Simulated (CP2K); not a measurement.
# C2H6FNOSi (SMILES C=C[Si](N)(O)F) at PM6, part 2 of 2

CP2K 2026.2. The steps go on from the part before.

## Step 3: The distorted shape at the same level

Input file gas.inp:

```
&GLOBAL
  PROJECT gas
  RUN_TYPE ENERGY_FORCE
  PRINT_LEVEL MEDIUM
&END

&FORCE_EVAL
  METHOD Quickstep
  &DFT
    &QS
      METHOD PM6
      EPS_DEFAULT 1.0E-10
      &SE
        &COULOMB
          CUTOFF [angstrom] 50
          RC_RANGE [angstrom] 0
        &END
        &EXCHANGE
          CUTOFF [angstrom] 50
          RC_RANGE [angstrom] 0
        &END
      &END
    &END
    &POISSON
      PERIODIC NONE
      POISSON_SOLVER ANALYTIC
    &END
    &SCF
      SCF_GUESS ATOMIC
      EPS_SCF 1.0E-06
      MAX_SCF 50
      &OT
        MINIMIZER DIIS
        PRECONDITIONER FULL_SINGLE_INVERSE
      &END
      &OUTER_SCF
        EPS_SCF 1.0E-06
        MAX_SCF 8
      &END
    &END
    &PRINT
      &MOMENTS
        PERIODIC F
        REFERENCE COM
        MAX_MOMENT 1
      &END
      &MO_CUBES
        NLUMO 1
        NHOMO -1
        WRITE_CUBE F
      &END
      &HIRSHFELD OFF
      &END
    &END
  &END
  &SUBSYS
    &CELL
      ABC 11.9 12.8 11.5
      PERIODIC NONE
    &END
    &COORD
      C      5.344013     7.836883     4.669684
      C      4.904442     6.956212     5.603202
      Si     5.386547     5.378700     5.881954
      N      7.021991     5.048092     5.237010
      O      4.407953     4.005961     5.283860
      F      5.406267     5.010578     7.523480
      H      4.903768     8.794039     4.504528
      H      6.047658     7.516385     3.976520
      H      4.023240     7.324877     6.253754
      H      7.279519     4.154799     5.117814
      H      7.876760     5.826089     5.539686
      H      4.319920     4.124682     4.424012
    &END
  &END
  &PRINT
    &FORCES ON
    &END
  &END
&END
```

On the command line:

```
$ OMP_NUM_THREADS=1 cp2k.psmp gas.inp > gas.out
```

Standard output:

```text
CP2K| version string:                                       CP2K version 2026.2
 CP2K| Input file name                                                   gas.inp

 GLOBAL| Basis set file name                                           BASIS_SET
 GLOBAL| Potential file name                                           POTENTIAL
 GLOBAL| Coordinate file name                                      __STD_INPUT__
 GLOBAL| Method name                                                        CP2K
 GLOBAL| Project name                                                        gas
 GLOBAL| Run type                                                   ENERGY_FORCE
 GLOBAL| FFT library                                                       FFTW3
 GLOBAL| Diagonalization library                                       ScaLAPACK
 GLOBAL| Global print level                                               MEDIUM
 GLOBAL| Total number of message passing processes                             1
 GLOBAL| Number of threads for this process                                    1
 GLOBAL| CPU model name                          Intel(R) Xeon(R) Platinum 8488C

 CELL| Volume [angstrom^3]:                                          1751.680000
 CELL| Vector a [angstrom]:      11.900     0.000     0.000   |a| =    11.900000
 CELL| Vector b [angstrom]:       0.000    12.800     0.000   |b| =    12.800000
 CELL| Vector c [angstrom]:       0.000     0.000    11.500   |c| =    11.500000
 CELL| Angle (b,c), alpha [degree]:                                    90.000000
 CELL| Angle (a,c), beta  [degree]:                                    90.000000
 CELL| Angle (a,b), gamma [degree]:                                    90.000000
 CELL| Numerically orthorhombic:                                             YES
 CELL| Periodicity                                                          NONE

 GENERATE|  Preliminary Number of Bonds generated:                             0
 GENERATE|  Achieved consistency in connectivity generation.

                                   2008 - 2015

 SEMIEMPIRICAL|                             Coulomb Integral cutoff/taper values
 SEMIEMPIRICAL| Cutoff [a.u.]                                             94.486
 SEMIEMPIRICAL| Taper  [a.u.]                                             94.486
 SEMIEMPIRICAL| Range  [a.u.]                                              0.000

 SEMIEMPIRICAL|                            Exchange Integral cutoff/taper values
 SEMIEMPIRICAL| Cutoff [a.u.]                                             94.486
 SEMIEMPIRICAL| Taper  [a.u.]                                             94.486
 SEMIEMPIRICAL| Range  [a.u.]                                              0.000

 ATOMIC KIND INFORMATION

  1. Atomic kind: C                                     Number of atoms:       2

     Orbital Basis Set                                             Carbon_STO-6G

       Number of orbital shell sets:                                           2
       Number of orbital shells:                                               2
       Number of primitive Cartesian functions:                               12
       Number of Cartesian basis functions:                                    4
       Number of spherical basis functions:                                    4
       Norm type:                                                              2

     AE Potential information for                                         Carbon
       Gaussian exponent of the core charge distribution:               3.373250
       Electronic configuration (s p d ...):                       2   2   0   0

  2. Atomic kind: Si                                    Number of atoms:       1

     Orbital Basis Set                                            Silicon_STO-6G

       Number of orbital shell sets:                                           3
       Number of orbital shells:                                               3
       Number of primitive Cartesian functions:                               18
       Number of Cartesian basis functions:                                   10
       Number of spherical basis functions:                                    9
       Norm type:                                                              2

     AE Potential information for                                        Silicon
       Gaussian exponent of the core charge distribution:               1.623245
       Electronic configuration (s p d ...):                       2   2   0   0

  3. Atomic kind: N                                     Number of atoms:       1

     Orbital Basis Set                                           Nitrogen_STO-6G

       Number of orbital shell sets:                                           2
       Number of orbital shells:                                               2
       Number of primitive Cartesian functions:                               12
       Number of Cartesian basis functions:                                    4
       Number of spherical basis functions:                                    4
       Norm type:                                                              2

     AE Potential information for                                       Nitrogen
       Gaussian exponent of the core charge distribution:               3.555556
       Electronic configuration (s p d ...):                       2   3   0   0

  4. Atomic kind: O                                     Number of atoms:       1

     Orbital Basis Set                                             Oxygen_STO-6G

[... 119 lines left out ...]
  ----------------------------------- OT ---------------------------------------

  Step     Update method      Time    Convergence         Total energy    Change
  ------------------------------------------------------------------------------
     1 OT DIIS     0.80E-01    0.0     0.26987086       -41.8136058137 -4.18E+01
     2 OT DIIS     0.80E-01    0.0     0.16223335       -43.9665803592 -2.15E+00
     3 OT DIIS     0.80E-01    0.0     0.12116536       -44.7769157155 -8.10E-01
[... 46 lines of this table left out ...]
    50 OT DIIS     0.80E-01    0.0     0.00026023       -49.3807500860 -3.70E-05

  Leaving inner SCF loop after reaching    50 steps.

  Core-core repulsion energy [eV]:                           2823.09344003411888
  Core Hamiltonian energy [eV]:                             -2240.92702132351496
  Two-electron integral energy [eV]:                        -3851.76992884917763
  Electronic energy [eV]:                                   -4166.81198574810333

  Total energy [eV]:                                        -1343.71854571398467

  Atomic reference energy [eV]:                              1337.92879127398123
  Heat of formation [kcal/mol]:                              -133.51491977700974

  outer SCF iter =    1 RMS gradient =   0.26E-03 energy =        -49.3807500860

  ----------------------------------- OT ---------------------------------------
  Minimizer      : DIIS                : direct inversion
                                         in the iterative subspace
                                         using   7 DIIS vectors
                                         safer DIIS on
  Preconditioner : FULL_SINGLE_INVERSE : inversion of
                                         H + eS - 2*(Sc)(c^T*H*c+const)(Sc)^T
  Precond_solver : DEFAULT
  stepsize       :    0.08000000                  energy_gap     :    0.08000000
  eps_taylor     :   0.10000E-15                  max_taylor     :             4
  ----------------------------------- OT ---------------------------------------

  Step     Update method      Time    Convergence         Total energy    Change
  ------------------------------------------------------------------------------
     1 OT DIIS     0.80E-01    0.0     0.00166998       -49.3807799920 -2.99E-05
     2 OT DIIS     0.80E-01    0.0     0.00130478       -49.3809047121 -1.25E-04
     3 OT DIIS     0.80E-01    0.0     0.00047352       -49.3811025411 -1.98E-04
[... 9 lines of this table left out ...]
    13 OT DIIS     0.80E-01    0.0     0.00000065       -49.3811377055 -1.11E-10

  *** SCF run converged in    13 steps ***

  Core-core repulsion energy [eV]:                           2823.09344003411888
  Core Hamiltonian energy [eV]:                             -2240.54227358073740
  Two-electron integral energy [eV]:                        -3852.56051966371342
  Electronic energy [eV]:                                   -4166.82253341259457

  Total energy [eV]:                                        -1343.72909337847477

  Atomic reference energy [eV]:                              1337.92879127398123
  Heat of formation [kcal/mol]:                              -133.75815471777176

  outer SCF iter =    2 RMS gradient =   0.65E-06 energy =        -49.3811377055
  outer SCF loop converged in   2 iterations or   63 steps

 POPULATION ANALYSIS

  # Atom   Element   Kind        Atomic population                    Net charge
       1      C         1                 4.163309                     -0.163309
       2      C         1                 4.316720                     -0.316720
       3      Si        2                 3.335567                      0.664433
[... 8 lines of this table left out ...]
      12      H         6                 0.689327                      0.310673
 # Total charge                          36.000000                     -0.000000

 SE_DIPOLE| Dipole type                                             non-periodic
 SE_DIPOLE| Moment [a.u.]          -0.58128526      -1.27536733       1.12740705
 SE_DIPOLE| Moment [Debye]         -1.47747962      -3.24166010       2.86558261
 SE_DIPOLE| Derivative [a.u.]       0.00000000       0.00000000       0.00000000

 *** WARNING in qs_scf_post_se.F:140 :: Printing of MO cube files not ***
 *** implemented for Semi-Empirical method.                           ***

 ENERGY| Total FORCE_EVAL ( QS ) energy [hartree]            -49.381137705583257

 FORCES| Atomic forces [hartree/bohr]
 FORCES|   Atom     x               y               z               |f|
 FORCES|      1 -2.38441091E-02 -2.46605282E-02  2.19594634E-02   4.07296112E-02
 FORCES|      2 -4.39610281E-02  1.00375765E-01 -1.43443467E-02   1.10515277E-01
 FORCES|      3  5.67606118E-02 -1.44212787E-01  4.08506369E-02   1.60274357E-01
[... 9 lines of this table left out ...]
 FORCES| Sum     5.27355937E-16  3.60822483E-16 -2.69229083E-15
 FORCES| Total atomic force                                       2.76707916E-15

 MEMORY| Estimated peak process memory [MiB]                                 189

 -------------------------------------------------------------------------------
 ----                             MULTIGRID INFO                            ----
 -------------------------------------------------------------------------------
 total grid count     :          5256              cutoff [a.u.]            1.00

 -------------------------------------------------------------------------------
 -                                                                             -
 -                                T I M I N G                                  -
 -                                                                             -
 -------------------------------------------------------------------------------
 SUBROUTINE                       CALLS  ASD         SELF TIME        TOTAL TIME
                                MAXIMUM       AVERAGE  MAXIMUM  AVERAGE  MAXIMUM
 CP2K                                 1  1.0    0.007    0.007    0.583    0.583
 qs_forces                            1  2.0    0.000    0.000    0.567    0.567
 qs_energies                          1  3.0    0.000    0.000    0.561    0.561
 scf_env_do_scf                       1  4.0    0.000    0.000    0.555    0.555
 scf_env_do_scf_inner_loop           63  5.0    0.005    0.005    0.538    0.538
 qs_scf_new_mos                      63  6.0    0.001    0.001    0.473    0.473
 qs_scf_loop_do_ot                   63  7.0    0.000    0.000    0.472    0.472
 ot_scf_mini                         63  8.0    0.001    0.001    0.449    0.449
 dbcsr_multiply_generic            1289 11.2    0.022    0.022    0.382    0.382
 ot_mini                             63  9.0    0.000    0.000    0.276    0.276
 qs_ot_get_derivative                63 10.0    0.000    0.000    0.231    0.231
 make_m2s                          2578 12.2    0.012    0.012    0.188    0.188
 qs_ot_get_derivative_diag           49 11.0    0.001    0.001    0.144    0.144
 qs_ot_get_p                         65  8.9    0.000    0.000    0.135    0.135
 make_images                       2578 13.2    0.026    0.026    0.117    0.117
 -------------------------------------------------------------------------------

 -------------------------------------------------------------------------------
```

Run time: 1.6 s. Hardware: 1 thread of Intel Xeon Platinum 8488C (Sapphire Rapids), shared host; peak memory 0.18 GiB.

## Step 4: Results

This closing draws on all 2 parts.

Level: PM6.

| quantity | value |
| --- | --- |
| first shape: total energy | -49.43872 Eh |
| first shape: dipole moment | 3.42 D |
| first shape: heat of formation at this unrelaxed shape | -169.9 kcal/mol |
| first shape: largest force on an atom | 1.249 eV/Å |
| distorted shape: total energy | -49.38114 Eh |
| distorted shape: dipole moment | 4.57 D |
| distorted shape: heat of formation at this unrelaxed shape | -133.8 kcal/mol |
| distorted shape: largest force on an atom | 8.242 eV/Å |
| energy change with the atoms displaced | 1.567 eV |

What this shows: With the atoms displaced the energy rises by 1.57 eV (151 kJ/mol). The first shape isn't relaxed at this level, so the change isn't measured from a minimum. The largest force (first shape) is 1.25 eV/Å: the shape isn't a stationary point for this species at this level.
